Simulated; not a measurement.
# C2H2BrNSe: the cost of one run

Method: RKS PBE0-D4/def2-SVP; program: unnamed code.

### 1 Where the work starts

SMILES `NC1=C(Br)[Se]1`, 7 atoms, charge 0, spin multiplicity 1.

Atoms are counted from 1 here; the program's logs count them from 0.

Bond lengths: N1–C2 1.354 Å, N1–H6 1.024 Å, N1–H7 1.022 Å, C2–C3 1.311 Å, C2–Se5 1.981 Å, C3–Br4 1.841 Å, C3–Se5 2.019 Å. Angles: C2–N1–H6 116.1°, C2–N1–H7 116.5°, H6–N1–H7 113.9°, N1–C2–C3 150.7°, N1–C2–Se5 136.0°, C3–C2–Se5 72.5°, C2–C3–Br4 148.0°, C2–C3–Se5 69.3°, Br4–C3–Se5 141.1°, C2–Se5–C3 38.2°.

Coordinates:

```
N     0.87406    0.33058    0.93222
C     0.01923    0.20497   -0.11006
C    -0.76337   -0.52682   -0.86490
Br   -1.43167   -2.19521   -1.26493
Se   -0.45376    1.28412   -1.70270
H     0.86106   -0.42790    1.62027
H     0.95565    1.26206    1.34440
```

This geometry comes from a loose relaxation at PBE in a small basis, which is not shown.

### 3 The grid

- bond length N1–H7: 15 values from 0.870 to 1.417 Å
- angle C2–N1–H7: 15 values from 91.9 to 141.9 °

Nothing else is relaxed (all other coordinates rigid). Energies count from the relaxed molecule at the same level.

(The set-up runs are not shown.)

### 4 Grid point bond length N1–H7 = 1.378 Å, angle C2–N1–H7 = 138.3°

Contents of input.yaml:

```yaml
crystal:
  periodic: [false, false, false]
  atoms:
    - { symbol: "N", position_ang: [0.858677, 0.326364, 0.938515] }
    - { symbol: C, position_ang: [0.188012, -0.287879, -0.052024] }
    - { symbol: C, position_ang: [-0.316524, -1.352025, -0.593059] }
    - { symbol: Br, position_ang: [-0.640623, -3.146765, -0.501901] }
    - { symbol: Se, position_ang: [-0.424394, 0.183365, -1.85293] }
    - { symbol: H, position_ang: [0.831855, -0.409941, 1.635633] }
    - { symbol: H, position_ang: [1.010414, 1.599728, 1.442899] }
basis:
  gaussian: { orbitals: def2-SVP }
hamiltonian:
  xc: pbe0
  dispersion: d4
output:
  forces: true
```

Launch:

```bash
dft run input.yaml --threads 1 --pin off --max-ram 2560MiB --backend cpu --events-out ev --progress --plain --runs-dir out
```

Q: Estimate wall time and peak memory on 1 thread of Arm Neoverse V2, shared host.

About 6.1 s, with a peak of 0.28 GiB.
